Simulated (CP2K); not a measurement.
NiMoIrPdW:

```xyz
5
Lattice="2.7662 0.0000 0.0000 -1.3831 2.3956 0.0000 0.0000 0.0000 11.0229" Properties=species:S:1:pos:R:3 pbc="T T T"
Ni    0.0000    1.5971    6.5820
Mo    0.0000    0.0000    4.5276
Pd    1.3831    0.7985    8.7654
Ir    1.3831    0.7985    2.2002
W     0.0000    1.5971   10.9936
```

The cell was built by a generator and needn't be a form met in nature.

Base run:

* Program: CP2K 2026.2
* Functional: vdW-DF-cx
* Potentials or basis: GTH_POTENTIALS Ni GTH-PBE-q18, Pd GTH-PBE-q18, Ir GTH-PBE-q17, W GTH-PBE-q14; POTENTIAL_UZH Mo GTH-PBE-q14; TZVP-MOLOPT-SR-GTH, TZVP-MOLOPT-PBE-GTH basis
* Density cutoff: 13606 eV
* k mesh: 11 × 11 × 3
* Occupations: fermi-dirac, width 0.05 eV
* Spin: collinear spin, ferromagnetic start
* Starting moments: [1.0, 1.0, 0.0, 0.6, 0.0] μB

Its results: pressure -7.4 GPa.

Question: After a change of settings the same cell gave: pressure -13.4 GPa. Which change was it?
A. functional from vdW-DF-cx to RPBE
B. functional from vdW-DF-cx to LDA
C. functional from vdW-DF-cx to PBEsol

Answer: B.

Caveats: the potentials were made for another functional, which shifts forces and pressure; the basis of atomic orbitals isn't converged, which shifts pressures, moduli and gaps.

Runs at the PBE level aren't shown here.

Wall times with 5 atoms in the input: vdW-DF-cx band structure, 14 min; LDA band structure, 14 min; PBEsol band structure, 18 min; RPBE band structure, 24 min. They ran on 6 threads of Intel Xeon 6975P-C (Granite Rapids) or Intel Xeon Platinum 8488C (Sapphire Rapids). The times give a sense of scale, and aren't a controlled comparison. The hosts were shared, so the times are rough.
